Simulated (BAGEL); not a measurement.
# C2H2N2O (SMILES c1conn1) at HF/STO-3G (density fitting with qzvpp-jkfit)

What is the electronic atomisation energy of C2H2N2O at HF/STO-3G (density fitting with qzvpp-jkfit)? 

The results are computed with BAGEL 1.2.2.

16 further runs of the same task are left out: 16 set aside as unsound or not needed.

## Step 1: The system as given

C2H2N2O has 7 atoms, charge 0, and is taken as a singlet. As SMILES, `c1conn1`. Geometry: relaxed at GFN2-xTB.

Bond lengths: C1–C2 1.369 Å, C2–O3 1.330 Å, O3–N4 1.369 Å, C1–N5 1.356 Å, N4–N5 1.246 Å, C1–H6 1.068 Å, C2–H7 1.069 Å. Angles: C1–C2–O3 107.3°, C2–C1–N5 106.0°, C2–O3–N4 106.9°, O3–N4–N5 109.7°, C1–N5–N4 110.1°, C1–C2–H7 134.0°, O3–C2–H7 118.7°, C2–C1–H6 131.2°, N5–C1–H6 122.7°.

## Step 2: The energy at HF/STO-3G (density fitting with qzvpp-jkfit)

File job.json:

```json
{ "bagel" : [

{
  "title" : "molecule",
  "basis" : "sto-3g",
  "df_basis" : "qzvpp-jkfit",
  "angstrom" : true,
  "geometry" : [
    { "atom" : "C", "xyz" : [      -0.472830,       0.646950,       0.125140 ] },
    { "atom" : "C", "xyz" : [       0.488900,      -0.194320,       0.615440 ] },
    { "atom" : "O", "xyz" : [       0.741480,      -1.097940,      -0.327490 ] },
    { "atom" : "N", "xyz" : [      -0.070060,      -0.801190,      -1.388950 ] },
    { "atom" : "N", "xyz" : [      -0.762030,       0.199330,      -1.121290 ] },
    { "atom" : "H", "xyz" : [      -0.951430,       1.497550,       0.558800 ] },
    { "atom" : "H", "xyz" : [       1.025970,      -0.250390,       1.538350 ] }
  ]
},

{
  "title" : "hf",
  "charge" : 0
},

{
  "title" : "print",
  "file" : "orbitals.molden",
  "orbitals" : true
}

]}
```

The run is started by

```
BAGEL_NUM_THREADS=1 BAGEL job.json > job.out
```

Log:

```text
* using 1 threads per process

  ===============================================================
  ===============================================================

  *** Geometry ***

  { "atom" : "C", "xyz" : [     -0.893519,      1.222558,      0.236480 ] },
  { "atom" : "C", "xyz" : [      0.923887,     -0.367212,      1.163013 ] },
  { "atom" : "O", "xyz" : [      1.401194,     -2.074806,     -0.618866 ] },
  { "atom" : "N", "xyz" : [     -0.132394,     -1.514030,     -2.624735 ] },
  { "atom" : "N", "xyz" : [     -1.440028,      0.376679,     -2.118931 ] },
  { "atom" : "H", "xyz" : [     -1.797942,      2.829959,      1.055979 ] },
  { "atom" : "H", "xyz" : [      1.938802,     -0.473169,      2.907060 ] },

  Number of auxiliary basis functions:      417

  Since a DF basis is specified, we compute 2- and 3-index integrals:
    o Being stored without compression. Storage requirement is 0.002 GB

  Number of basis functions:       27
  Number of electrons      :       36

    * METHOD: MOLECULE                             0.11

  *** RHF ***

  === Nuclear Repulsion ===
   165.8665339770

      * DIIS with orbital gradients will be used.

  === RHF iteration (sto-3g) ===
      0       -257.18039764          0.01381011           0.01
      1       -257.22173859          0.00525395           0.01
      2       -257.22818644          0.00135476           0.01
      3       -257.22889347          0.00053304           0.01
      4       -257.22898437          0.00022188           0.01
      5       -257.22901826          0.00007524           0.01
      6       -257.22902126          0.00003553           0.01
      7       -257.22902174          0.00001179           0.01
      8       -257.22902182          0.00000313           0.01
      9       -257.22902183          0.00000149           0.01
     10       -257.22902183          0.00000068           0.01
     11       -257.22902183          0.00000026           0.01
     12       -257.22902183          0.00000010           0.01
     13       -257.22902183          0.00000003           0.01
     14       -257.22902183          0.00000002           0.01
     15       -257.22902183          0.00000001           0.01
    * SCF iteration converged.

    * Permanent dipole moment:
           (   -0.341285,    -0.378176,    -1.235728) a.u.

    * METHOD: HF                                   0.24

    * METHOD: PRINT                                0.00

  ===============================================================
```

Wall time 0.5 s (1 thread of Arm Neoverse V2, shared host).

## Step 3: The C atom, same level

File hf.json:

```json
{ "bagel" : [

{
  "title" : "molecule",
  "basis" : "sto-3g",
  "df_basis" : "qzvpp-jkfit",
  "angstrom" : "true",
  "geometry" : [
    { "atom" : "C", "xyz" : [    0.000000,    0.000000,    0.000000 ] }
  ]
},
{
  "title" : "uhf",
  "nopen" : 2
},
{
  "title" : "print",
  "file" : "orbitals.molden",
  "orbitals" : "true"
}

]}
```

The run is started by

```
BAGEL_NUM_THREADS=1 BAGEL hf.json > hf.out
```

Log:

```text
* using 1 threads per process

  ===============================================================
  ===============================================================

  *** Geometry ***

  { "atom" : "C", "xyz" : [      0.000000,      0.000000,      0.000000 ] },

  Number of auxiliary basis functions:       75

  Since a DF basis is specified, we compute 2- and 3-index integrals:
    o Being stored without compression. Storage requirement is 0.000 GB

  Number of basis functions:        5
  Number of electrons      :        6

    * METHOD: MOLECULE                             0.01

  *** Open-shell HF ***

  === Nuclear Repulsion ===
     0.0000000000

      * DIIS with orbital gradients will be used.

  === UHF iteration (sto-3g) ===
      0        -37.19852448          0.00000000           0.00
    * SCF iteration converged.

    * S^2 (UHF) is 2.0000

    * Permanent dipole moment:
           (   -0.000000,    -0.000000,    -0.000000) a.u.

    * METHOD: UHF                                  0.01

    * METHOD: PRINT                                0.00

  ===============================================================
```

It took 0.18 s on 1 thread of Arm Neoverse V2, shared host.

## Step 4: The H atom at the same level

File input.json:

```json
{ "bagel" : [

{
  "title" : "molecule",
  "basis" : "sto-3g",
  "df_basis" : "qzvpp-jkfit",
  "angstrom" : true,
  "geometry" : [
    { "atom" : "H", "xyz" : [    0.000000,    0.000000,    0.000000 ] }
  ]
},
{
  "title" : "uhf",
  "nopen" : 1
},
{
  "title" : "print",
  "file" : "orbitals.molden",
  "orbitals" : true
}

]}
```

The run is started by

```
BAGEL_NUM_THREADS=1 BAGEL input.json > input.out
```

Log:

```text
* using 1 threads per process

  ===============================================================
  ===============================================================

  *** Geometry ***

  { "atom" : "H", "xyz" : [      0.000000,      0.000000,      0.000000 ] },

  Number of auxiliary basis functions:       18

  Since a DF basis is specified, we compute 2- and 3-index integrals:
    o Being stored without compression. Storage requirement is 0.000 GB

  Number of basis functions:        1
  Number of electrons      :        1

    * METHOD: MOLECULE                             0.01

  *** Open-shell HF ***

  === Nuclear Repulsion ===
     0.0000000000

      * DIIS with orbital gradients will be used.

  === UHF iteration (sto-3g) ===
      0         -0.46658185          0.00000000           0.00
    * SCF iteration converged.

    * S^2 (UHF) is 0.7500

    * Permanent dipole moment:
           (    0.000000,     0.000000,     0.000000) a.u.

    * METHOD: UHF                                  0.01

    * METHOD: PRINT                                0.00

  ===============================================================
```

Wall time 0.18 s (1 thread of Arm Neoverse V2, shared host).

## Step 5: The N atom at the same level

File input.json:

```json
{ "bagel": [

{
  "title": "molecule",
  "basis": "sto-3g",
  "df_basis": "qzvpp-jkfit",
  "angstrom": true,
  "geometry": [
    { "atom": "N", "xyz": [       0.000000,       0.000000,       0.000000 ] }
  ]
},

{
  "title": "uhf",
  "nopen": 3
},

{
  "title": "print",
  "file": "orbitals.molden",
  "orbitals": true
}

]}
```

Run the same way, it converges to -53.71912 Eh (log not shown).

## Step 6: The O atom

File input.json:

```json
{ "bagel": [

{
  "title": "molecule",
  "basis": "sto-3g",
  "df_basis": "qzvpp-jkfit",
  "angstrom": true,
  "geometry": [
    { "atom": "O", "xyz": [       0.000000,       0.000000,       0.000000 ] }
  ]
},

{
  "title": "uhf",
  "nopen": 2
},

{
  "title": "print",
  "file": "orbitals.molden",
  "orbitals": true
}

]}
```

Run the same way, it converges to -73.80422 Eh (log not shown).

## Step 7: Summary of results

At HF/STO-3G (density fitting with qzvpp-jkfit):

```
                     quantity          value
       molecule: total energy  -257.22902 Eh
      molecule: dipole moment         3.40 D
        molecule: HOMO energy       -9.25 eV
        molecule: LUMO energy        5.92 eV
      molecule: HOMO–LUMO gap       15.17 eV
         C atom: total energy   -37.19852 Eh
        C atom: dipole moment         0.00 D
                 C atom: ⟨S²⟩          2.000
         H atom: total energy    -0.46658 Eh
        H atom: dipole moment         0.00 D
                 H atom: ⟨S²⟩          0.750
         N atom: total energy   -53.71912 Eh
        N atom: dipole moment         0.00 D
                 N atom: ⟨S²⟩          3.750
         O atom: total energy   -73.80422 Eh
        O atom: dipole moment         0.00 D
                 O atom: ⟨S²⟩          2.000
electronic atomisation energy      17.860 eV
```

What this shows: Taking the molecule apart into free atoms costs 17.86 eV (412 kcal/mol), before zero-point energy and without spin-orbit coupling. Hartree–Fock lacks the correlation of the bonding pairs, which as a rule makes this value much too low; in minimal bases other errors can mask that. In a minimal basis such a difference can be off by several eV, whatever the method.
